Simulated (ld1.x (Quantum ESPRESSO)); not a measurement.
# A TM potential for Cm, from input to tests

Aim: build the potential from the settings below, then test how well it stands in for the atom: other configurations, scattering, ghost states and the plane-wave cutoff that it needs.

Method: ld1.x (Quantum ESPRESSO) 7.5, PBEsol, scalar-relativistic.

## Step 1: The atom and the settings

Typed settings, in words:

| Quantity | Value |
| --- | --- |
| element | curium (Cm, Z = 96) |
| type | norm-conserving Troullier–Martins (Kleinman–Bylander form) |
| frozen core | [Rn] |
| valence charge | 10 |
| reference configuration | 5f7 6d1 7s2 7p0 |
| partial waves | 7p (bound, empty): rc 3.25 bohr; 6d (bound): rc 3.25 bohr; 5f (bound): rc 1.65 bohr; 7s (bound): rc 2.62 bohr |
| local potential | the s channel |
| core correction | Bessel-smoothed model core inside 1.20 bohr |

The outer shells as boxes (Hund's rule for the drawing; the calculation is spin-unpolarised):

```
[Rn] core
5f [↑ ][↑ ][↑ ][↑ ][↑ ][↑ ][↑ ]
6d [↑ ][  ][  ][  ][  ]
7s [↑↓]
7p [  ][  ][  ]
```

An earlier all-electron run gives the scale for the radii.

All-electron outer shells of the reference configuration (PBEsol, scalar-relativistic, ld1.x):

```tsv
shell	level (eV)	outermost node (bohr)	outermost maximum (bohr)
6s	-56.11	0.72	1.23
6p	-25.98	0.82	1.49
5f	-6.81	0.40	0.91
7s	-4.56	1.60	3.23
6d	-2.03	0.98	2.25
7p	-1.08	2.06	4.76
```

## Step 2: Generating the potential

Input file Cm.in:

```
 &input
   title='Cm', zed=96., rel=1, dft='PBESOL', iswitch=3,
   config='[Rn] 5f7 6d1 7s2 7p0',
   nld=4, rlderiv=3.55, eminld=-3.0, emaxld=5.0, deld=0.02
 /
 &inputp
   pseudotype=2, tm=.true., lloc=0,
   nlcc=.true., new_core_ps=.true., rcore=1.20,
   file_pseudopw='Cm.UPF', file_wfcaegen='ae.wfc', file_wfcncgen='nc.wfc', file_beta='beta', file_chi='chi'
 /
4
7P  2  1   0.00   0.00  3.25  3.25  0.0
6D  3  2   1.00   0.00  3.25  3.25  0.0
5F  4  3   7.00   0.00  1.65  1.65  0.0
7S  1  0   2.00   0.00  2.62  2.62  0.0
 &test
   configts(1)='5f7 6d1 7s2 7p0'
 /
```

Run with:

```bash
$ ld1.x < Cm.in > Cm.out
```

What the program wrote to Cm.out (without the banner and most projector matrices):

```text
     Program LD1 v.7.5
     --------------------------- All-electron run ----------------------------

     Cm
     scalar relativistic calculation

     atomic number is 96.00
     dft =PBESOL   lsd =0 sic =0 latt =0  beta=0.20 tr2=1.0E-14
     Exchange-correlation= PBESOL
                           (   1   4  10   8   0   0   0)
     mesh =1295 r(mesh) = 100.54967 a.u. xmin = -7.00 dx = 0.01250
     1 Ry =  13.60569312 eV, c = 137.03599908

     n l     nl                  e(Ry)          e(Ha)          e(eV)
     1 0     1S 1( 2.00)     -9477.2735     -4738.6367   -128944.8743
     2 0     2S 1( 2.00)     -1801.6485      -900.8243    -24512.6771
     2 1     2P 1( 6.00)     -1471.5662      -735.7831    -20021.6783
     3 0     3S 1( 2.00)      -461.2860      -230.6430     -6276.1163
     3 1     3P 1( 6.00)      -370.6799      -185.3400     -5043.3570
     4 0     4S 1( 2.00)      -120.6383       -60.3191     -1641.3671
     4 1     4P 1( 6.00)       -91.1219       -45.5609     -1239.7766
     3 2     3D 1(10.00)      -297.6496      -148.8248     -4049.7289
     5 0     5S 1( 2.00)       -27.5107       -13.7554      -374.3027
     5 1     5P 1( 6.00)       -18.1828        -9.0914      -247.3902
     4 2     4D 1(10.00)       -63.3572       -31.6786      -862.0183
     6 0     6S 1( 2.00)        -4.1240        -2.0620       -56.1099
     5 2     5D 1(10.00)        -8.8917        -4.4459      -120.9781
     4 3     4F 1(14.00)       -34.5700       -17.2850      -470.3491
     6 1     6P 1( 6.00)        -1.9092        -0.9546       -25.9759
     5 3     5F 1( 7.00)        -0.5004        -0.2502        -6.8079
     6 2     6D 1( 1.00)        -0.1493        -0.0747        -2.0316
     7 0     7S 1( 2.00)        -0.3350        -0.1675        -4.5577
     7 1     7P 1( 0.00)        -0.0795        -0.0398        -1.0823

     final scf error:  4.9E-15 reached in  29 iterations

     Etot =  -62436.475993 Ry,  -31218.237997 Ha, -849491.532048 eV

     Ekin =   75004.784874 Ry,   37502.392437 Ha, 1020492.085748 eV
     Encl = -159498.753441 Ry,  -79749.376721 Ha,-2170091.092825 eV
     Eh   =   23062.797277 Ry,   11531.398639 Ha,  313785.342313 eV
     Exc  =   -1005.304703 Ry,    -502.652352 Ha,  -13677.867284 eV

     normalization and overlap integrals

     s(1S/1S) =  1.000000  <r> =   0.0128  <r2> =    0.0002  r(max) =   0.0075
     s(2S/2S) =  1.000000  <r> =   0.0536  <r2> =    0.0034  r(max) =   0.0450
     s(2P/2P) =  1.000000  <r> =   0.0507  <r2> =    0.0031  r(max) =   0.0392
     s(3S/3S) =  1.000000  <r> =   0.1386  <r2> =    0.0220  r(max) =   0.1285
     s(3P/3P) =  1.000000  <r> =   0.1439  <r2> =    0.0241  r(max) =   0.1318
     s(4S/4S) =  1.000000  <r> =   0.2987  <r2> =    0.1006  r(max) =   0.2860
     s(4P/4P) =  1.000000  <r> =   0.3239  <r2> =    0.1190  r(max) =   0.3082
     s(3D/3D) =  1.000000  <r> =   0.1312  <r2> =    0.0201  r(max) =   0.1079
     s(5S/5S) =  1.000000  <r> =   0.6126  <r2> =    0.4194  r(max) =   0.5831
     s(5P/5P) =  1.000000  <r> =   0.6923  <r2> =    0.5377  r(max) =   0.6526
     s(4D/4D) =  1.000000  <r> =   0.3352  <r2> =    0.1291  r(max) =   0.3082
     s(6S/6S) =  1.000000  <r> =   1.3429  <r2> =    2.0150  r(max) =   1.2345
     s(5D/5D) =  1.000000  <r> =   0.8044  <r2> =    0.7346  r(max) =   0.7303
     s(4F/4F) =  1.000000  <r> =   0.3275  <r2> =    0.1250  r(max) =   0.2653
     s(6P/6P) =  1.000000  <r> =   1.6820  <r2> =    3.1907  r(max) =   1.4891
     s(5F/5F) =  1.000000  <r> =   1.2311  <r2> =    1.8773  r(max) =   0.9145
     s(6D/6D) =  1.000000  <r> =   3.1857  <r2> =   12.4097  r(max) =   2.2494
     s(7S/7S) =  1.000000  <r> =   3.8077  <r2> =   16.4312  r(max) =   3.2322
     s(7P/7P) =  1.000000  <r> =   5.9176  <r2> =   40.5997  r(max) =   4.7619

     ------------------------ End of All-electron run ------------------------

     --------------------- Generating NC pseudopotential ---------------------

      Generating local pot.: lloc=0, matching radius rcloc =   2.6200

      Computing core charge for nlcc:

       r > 1.20 : true rho core
      Core charge pseudized with two Bessel functions
      Integrated core pseudo-charge :  23.14

      Wfc   7P  rcut= 3.273  Using Troullier-Martins method

      Wfc   6D  rcut= 3.273  Using Troullier-Martins method

      Wfc   5F  rcut= 1.666  Using Troullier-Martins method

     ------------------- End of pseudopotential generation -------------------

     [... the all-electron block is printed once more ...]


     Computing logarithmic derivative in   3.54991
     Computing logarithmic derivative in   3.54991
     Computing the partial wave expansion
       no projector for channel:   0
     R is outside the sphere for l=    1 j= 0.00
     R is outside the sphere for l=    2 j= 0.00
     R is outside the sphere for l=    3 j= 0.00

     ---------------------- Testing the pseudopotential ----------------------

     Cm
     scalar relativistic calculation

     atomic number is 96.00   valence charge is 10.00
     dft =PBESOL   lsd =0 sic =0 latt =0  beta=0.20 tr2=1.0E-14
     mesh =1295 r(mesh) = 100.54967 xmin = -7.00 dx = 0.01250

     n l     nl             e AE (Ry)        e PS (Ry)    De AE-PS (Ry)
     4 3     5F   1( 7.00)       -0.50037       -0.50037        0.00000
     3 2     6D   1( 1.00)       -0.14932       -0.14932        0.00000
     1 0     7S   1( 2.00)       -0.33498       -0.33498       -0.00000
     2 1     7P   1( 0.00)       -0.07955       -0.07955       -0.00000

     eps = 6.5E-16  iter = 18

     Etot =  -62436.475993 Ry,  -31218.237997 Ha, -849491.532048 eV
     Etotps =   -98.695519 Ry,     -49.347760 Ha,   -1342.820945 eV

     Ekin =     102.139052 Ry,      51.069526 Ha,    1389.672599 eV
     Encl =     -87.926674 Ry,     -43.963337 Ha,   -1196.303342 eV
     Ehrt =      51.540279 Ry,      25.770140 Ha,     701.241226 eV
     Ecxc =     -60.216592 Ry,     -30.108296 Ha,    -819.288468 eV
     (Ecc =     -43.810005 Ry,     -21.905003 Ha,    -596.065490 eV)
     Epseu=    -104.231585 Ry,     -52.115793 Ha,   -1418.142960 eV

     ---------------------- End of pseudopotential test ----------------------
```

Wall time 2.6 s (1 thread of Neoverse-V1, shared host). (Generation and the later configuration tests together.)

All-electron and pseudo partial waves u(r) = r·R(r), from the program's wave files:

| r (bohr) | 7s AE | 7s PS |
| --- | --- | --- |
| 0.163 | -0.0295 | 0.0254 |
| 0.325 | -0.0109 | 0.0498 |
| 0.488 | 0.1777 | 0.0728 |
| 0.650 | 0.0584 | 0.0935 |
| 0.813 | -0.1400 | 0.1120 |
| 0.975 | -0.2576 | 0.1286 |
| 1.138 | -0.2714 | 0.1447 |
| 1.300 | -0.2090 | 0.1622 |
| 1.463 | -0.1036 | 0.1838 |
| 1.625 | 0.0169 | 0.2122 |
| 1.788 | 0.1370 | 0.2502 |
| 1.950 | 0.2454 | 0.2989 |
| 2.113 | 0.3391 | 0.3572 |
| 2.275 | 0.4153 | 0.4188 |
| 2.438 | 0.4755 | 0.4757 |
| 2.600 | 0.5205 | 0.5205 |
| 2.763 | 0.5525 | 0.5525 |
| 2.925 | 0.5731 | 0.5731 |
| 3.088 | 0.5842 | 0.5842 |
| 3.250 | 0.5872 | 0.5872 |
| 3.413 | 0.5836 | 0.5836 |
| 3.575 | 0.5746 | 0.5746 |
| 3.738 | 0.5612 | 0.5612 |
| 3.900 | 0.5445 | 0.5445 |
| 4.063 | 0.5251 | 0.5251 |
| 4.225 | 0.5038 | 0.5038 |

## Step 3: Transferability test

Input file Cm.test.in:

```
 &input
   title='Cm', zed=96., rel=1, dft='PBESOL', iswitch=2,
   config='[Rn] 5f7 6d1 7s2 7p0'
 /
 &test
   file_pseudo='Cm.UPF', nconf=8,
   configts(1)='5f7 6d1 7s2 7p0',
   configts(2)='5f7 6d1 7s1 7p0',
   configts(3)='5f7 6d1 7s0 7p0',
   configts(4)='5f7 6d0 7s0 7p0',
   configts(5)='5f7 6d1 7s1 7p1',
   configts(6)='5f6 6d0 7s0 7p0',
   configts(7)='5f7 6d2 7s1 7p0',
   configts(8)='5f8 6d0 7s2 7p0'
 /
```

Run with:

```bash
$ ld1.x < Cm.test.in > Cm.test.out
```

Cm.test.out, the pseudopotential blocks, each with the warnings that came before it:

```text
     ---------------------- Testing the pseudopotential ----------------------

     Cm
     scalar relativistic calculation

     atomic number is 96.00   valence charge is 10.00
     dft =PBESOL   lsd =0 sic =0 latt =0  beta=0.20 tr2=1.0E-14
     mesh =1295 r(mesh) = 100.54967 xmin = -7.00 dx = 0.01250

     n l     nl             e AE (Ry)        e PS (Ry)    De AE-PS (Ry)
     4 3     5F   1( 7.00)       -0.50037       -0.50037        0.00000
     3 2     6D   1( 1.00)       -0.14932       -0.14932        0.00000
     1 0     7S   1( 2.00)       -0.33498       -0.33498       -0.00000
     2 1     7P   1( 0.00)       -0.07955       -0.07955       -0.00000

     eps = 5.0E-15  iter = 18

     Etot =  -62436.475993 Ry,  -31218.237997 Ha, -849491.532047 eV
     Etotps =   -98.695520 Ry,     -49.347760 Ha,   -1342.820959 eV

     Ekin =     102.139051 Ry,      51.069526 Ha,    1389.672587 eV
     Encl =     -87.926674 Ry,     -43.963337 Ha,   -1196.303345 eV
     Ehrt =      51.540280 Ry,      25.770140 Ha,     701.241230 eV
     Ecxc =     -60.216592 Ry,     -30.108296 Ha,    -819.288469 eV
     (Ecc =     -43.810005 Ry,     -21.905003 Ha,    -596.065490 eV)
     Epseu=    -104.231585 Ry,     -52.115793 Ha,   -1418.142962 eV

     ---------------------- End of pseudopotential test ----------------------

     ---------------------- Testing the pseudopotential ----------------------

     Cm
     [...]
     n l     nl             e AE (Ry)        e PS (Ry)    De AE-PS (Ry)
     4 3     5F   1( 7.00)       -0.97332       -0.97198       -0.00135
     3 2     6D   1( 1.00)       -0.57819       -0.57922        0.00103
     1 0     7S   1( 1.00)       -0.72878       -0.73000        0.00122
     2 1     7P   1( 0.00)       -0.39938       -0.40033        0.00095

     eps = 1.8E-15  iter =  9

     Etot =  -62435.948403 Ry,  -31217.974202 Ha, -849484.353818 eV
     Etotps =   -98.167235 Ry,     -49.083618 Ha,   -1335.633280 eV
     dEtot_ae =       0.527590 Ry
     dEtot_ps =       0.528285 Ry,   Delta E=      -0.000695 Ry

     [...]
     ---------------------- End of pseudopotential test ----------------------

     ---------------------- Testing the pseudopotential ----------------------

     Cm
     [...]
     n l     nl             e AE (Ry)        e PS (Ry)    De AE-PS (Ry)
     4 3     5F   1( 7.00)       -1.51942       -1.52828        0.00886  !
     3 2     6D   1( 1.00)       -1.06583       -1.07417        0.00834  !
     1 0     7S   1( 0.00)       -1.16038       -1.16861        0.00823  !
     2 1     7P   1( 0.00)       -0.76060       -0.76908        0.00848  !

     eps = 1.2E-16  iter =  7

     Etot =  -62435.007172 Ry,  -31217.503586 Ha, -849471.547716 eV
     Etotps =   -97.221514 Ry,     -48.610757 Ha,   -1322.766088 eV
     dEtot_ae =       1.468821 Ry
     dEtot_ps =       1.474006 Ry,   Delta E=      -0.005185 Ry

     [...]
     ---------------------- End of pseudopotential test ----------------------

     ---------------------- Testing the pseudopotential ----------------------

     Cm
     [...]
     n l     nl             e AE (Ry)        e PS (Ry)    De AE-PS (Ry)
     4 3     5F   1( 7.00)       -2.25877       -2.31546        0.05669  !
     3 2     6D   1( 0.00)       -1.69603       -1.72675        0.03073  !
     1 0     7S   1( 0.00)       -1.69916       -1.72939        0.03023  !
     2 1     7P   1( 0.00)       -1.20874       -1.24658        0.03784  !

     eps = 8.0E-18  iter =  7

     Etot =  -62433.632361 Ry,  -31216.816181 Ha, -849452.842458 eV
     Etotps =   -95.827730 Ry,     -47.913865 Ha,   -1303.802690 eV
     dEtot_ae =       2.843632 Ry
     dEtot_ps =       2.867790 Ry,   Delta E=      -0.024158 Ry

     [...]
     ---------------------- End of pseudopotential test ----------------------

     ---------------------- Testing the pseudopotential ----------------------

     Cm
     [...]
     n l     nl             e AE (Ry)        e PS (Ry)    De AE-PS (Ry)
     4 3     5F   1( 7.00)       -0.61660       -0.61833        0.00174
     3 2     6D   1( 1.00)       -0.23727       -0.23829        0.00102
     1 0     7S   1( 1.00)       -0.40594       -0.40639        0.00045
     2 1     7P   1( 1.00)       -0.13333       -0.13302       -0.00031

     eps = 6.8E-15  iter = 10

     Etot =  -62436.211982 Ry,  -31218.105991 Ha, -849487.939992 eV
     Etotps =   -98.431019 Ry,     -49.215509 Ha,   -1339.222235 eV
     dEtot_ae =       0.264011 Ry
     dEtot_ps =       0.264501 Ry,   Delta E=      -0.000490 Ry

     [...]
     ---------------------- End of pseudopotential test ----------------------

     Warning: n=4, l=3 expected 0 nodes, found 1
     ---------------------- Testing the pseudopotential ----------------------

     Cm
     [...]
     n l     nl             e AE (Ry)        e PS (Ry)    De AE-PS (Ry)
     4 3     5F   1( 6.00)       -3.39346       -3.64949        0.25603  !
     3 2     6D   1( 0.00)       -2.51588       -2.61205        0.09617  !
     1 0     7S   1( 0.00)       -2.37145       -2.50754        0.13609  !
     2 1     7P   1( 0.00)       -1.77768       -1.90729        0.12961  !

     eps = 8.9E-18  iter =  7

     Etot =  -62430.811277 Ry,  -31215.405639 Ha, -849414.459660 eV
     Etotps =   -92.854882 Ry,     -46.427441 Ha,   -1263.355026 eV
     dEtot_ae =       5.664716 Ry
     dEtot_ps =       5.840638 Ry,   Delta E=      -0.175922 Ry

     [...]
     ---------------------- End of pseudopotential test ----------------------

     ---------------------- Testing the pseudopotential ----------------------

     Cm
     [...]
     n l     nl             e AE (Ry)        e PS (Ry)    De AE-PS (Ry)
     4 3     5F   1( 7.00)       -0.44587       -0.43458       -0.01129  !
     3 2     6D   1( 2.00)       -0.12178       -0.12102       -0.00076
     1 0     7S   1( 1.00)       -0.31591       -0.31674        0.00082
     2 1     7P   1( 0.00)       -0.07512       -0.07616        0.00104

     eps = 9.0E-15  iter = 15

     Etot =  -62436.286016 Ry,  -31218.143008 Ha, -849488.947275 eV
     Etotps =   -98.504474 Ry,     -49.252237 Ha,   -1340.221645 eV
     dEtot_ae =       0.189977 Ry
     dEtot_ps =       0.191046 Ry,   Delta E=      -0.001069 Ry

     [...]
     ---------------------- End of pseudopotential test ----------------------

     ---------------------- Testing the pseudopotential ----------------------

     Cm
     [...]
     n l     nl             e AE (Ry)        e PS (Ry)    De AE-PS (Ry)
     4 3     5F   1( 8.00)       -0.22714       -0.14320       -0.08395  !
     3 2     6D   1( 0.00)       -0.07780       -0.07377       -0.00403
     1 0     7S   1( 2.00)       -0.28935       -0.29405        0.00470
     2 1     7P   1( 0.00)       -0.06491       -0.06832        0.00341

     eps = 6.8E-15  iter = 16

     Etot =  -62436.728500 Ry,  -31218.364250 Ha, -849494.967579 eV
     Etotps =   -98.901307 Ry,     -49.450653 Ha,   -1345.620831 eV
     dEtot_ae =      -0.252507 Ry
     dEtot_ps =      -0.205787 Ry,   Delta E=      -0.046720 Ry

     [...]
     ---------------------- End of pseudopotential test ----------------------
```

Energies count from the reference configuration 5f7 6d1 7s2 7p0; the error is all-electron less pseudo. A star marks tests that logged a warning.

```tsv
valence configuration	charge	ΔE all-electron (eV)	error AE − PS (meV)
5f7 6d1 7s1 7p0	+1	7.178	-9.5
5f7 6d1 7s0 7p0	+2	19.984	-71
5f7 6d0 7s0 7p0	+3	38.690	-329
5f7 6d1 7s1 7p1	0	3.592	-6.7
5f6 6d0 7s0 7p0 *	+4	77.072	-2394
5f7 6d2 7s1 7p0	0	2.585	-15
5f8 6d0 7s2 7p0	0	-3.436	-636
```

## Step 4: Does it scatter like the atom?

Taken from the files of the generation run. The phase is arctan(r·u′/u) with u = r·R, unwrapped, with energies in Ry. A pole is an energy at which the radial function vanishes at the test radius. The pseudo phase is shifted by a multiple of π to meet the all-electron one at the reference energy. Levels narrower than the energy grid can be missing from the poles. The last column is the largest difference on the grid between −1 and +1 Ry.

| channel | radius (bohr) | reference (Ry) | poles AE | poles PS | window around the reference with phases within 0.05 rad (Ry) | largest difference near zero (rad) |
| --- | --- | --- | --- | --- | --- | --- |
| s | 3.55 | -0.33 | 0.86 | 0.69, 2.38 | below 0.8 | 0.048 |
| p | 3.55 | -0.08 | -1.86, 2.15 | 1.52 | -1.5 to 0.2 | 0.144 |
| d | 3.55 | -0.15 | 0.31, 4.16 | 0.32, 4.81 | below 1.3 | 0.013 |
| f | 3.55 | -0.50 | -0.48, 2.59 | -0.48, 3.78 | below 0.4 | 0.256 |

Phases (rad) along the scan:

| E (Ry) | f AE | f PS | d AE | d PS |
| --- | --- | --- | --- | --- |
| -3.00 | 1.419 | 1.419 | 1.403 | 1.404 |
| -2.52 | 1.407 | 1.407 | 1.387 | 1.387 |
| -2.04 | 1.391 | 1.392 | 1.363 | 1.364 |
| -1.56 | 1.370 | 1.372 | 1.327 | 1.328 |
| -1.08 | 1.338 | 1.341 | 1.260 | 1.260 |
| -0.60 | 1.207 | 1.216 | 1.054 | 1.056 |
| -0.12 | -1.862 | -1.847 | -0.919 | -0.919 |
| 0.36 | -2.005 | -1.956 | -1.594 | -1.590 |
| 0.84 | -2.446 | -2.191 | -1.757 | -1.744 |
| 1.32 | -3.949 | -3.023 | -1.953 | -1.905 |
| 1.80 | -4.495 | -4.145 | -2.647 | -2.324 |
| 2.28 | -4.653 | -4.471 | -4.144 | -3.764 |
| 2.76 | -4.741 | -4.595 | -4.492 | -4.376 |
| 3.24 | -4.817 | -4.662 | -4.608 | -4.544 |
| 3.72 | -4.922 | -4.707 | -4.671 | -4.621 |
| 4.20 | -5.199 | -4.744 | -4.715 | -4.669 |
| 4.68 | -6.789 | -4.779 | -4.754 | -4.704 |

## Step 5: Plane-wave convergence, by spherical Bessel functions

This step uses the generator's waves and projectors in a separate script. Basis: spherical Bessel functions vanishing at 20 bohr, q² up to the cutoff; potential fixed at the reference.

All-electron valence levels (Ry): 7p -0.0795, 6d -0.1493, 5f -0.5004, 7s -0.3350. The lowest levels of each channel (Ry) by cutoff; the last column sums, over occupied levels, occupation times the distance from the level at 400 Ry. A positive value at high cutoff is not a bound level.

| cutoff (Ry) | p #1 | d #1 | f #1 | s #1 | Σ f·Δε (mRy) |
| --- | --- | --- | --- | --- | --- |
| 8 | -0.0763 | -0.1340 | 0.0977 | -0.3294 | 4212.8 |
| 21 | -0.0794 | -0.1493 | 0.0977 | -0.3346 | 4187.1 |
| 40 | -0.0795 | -0.1493 | 0.0976 | -0.3349 | 4186.1 |
| 70 | -0.0795 | -0.1493 | -0.3626 | -0.3350 | 964.5 |
| 110 | -0.0795 | -0.1493 | -0.4997 | -0.3350 | 4.9 |
| 160 | -0.0795 | -0.1493 | -0.5003 | -0.3350 | 0.8 |
| 200 | -0.0795 | -0.1493 | -0.5003 | -0.3350 | 0.1 |
| 400 | -0.0795 | -0.1493 | -0.5004 | -0.3350 | 0.0 |

The sum stays within 10 mRy from 110 Ry and within 1 mRy from 160 Ry. The sum leaves out empty levels, which can need more. Ghost test: no level below the all-electron spectrum of its channel (p, d, f, s tested).

## Step 6: Outcome

| quantity | value |
| --- | --- |
| cutoffs for 10 and 1 mRy, occupied levels | 110 Ry and 160 Ry |
| bound ghosts | none found |
| largest test error (AE − PS) | -2394 meV, for 5f6 6d0 7s0 7p0 (this test logged a warning) |
| largest phase difference near zero energy, channels read | 0.256 rad |

What this shows: By total energies transferability is poor: the largest error is 2394 meV on 77.1 eV, for 5f6 6d0 7s0 7p0. That test lies far up in energy; among those under 40 eV, nearer to bonding, the largest error is 636 meV. The potential is hard: the looser tolerance needs 110 Ry. The slowest occupied level is 5f: taken alone it needs 110 Ry to come within 1 mRy, against 18 Ry for 7s. The Bessel-basis test finds no level below the valence levels. Near zero energy the largest phase difference among the channels read is 0.26 rad, in the f channel. These are tests on the free atom; a crystal test is still owed.
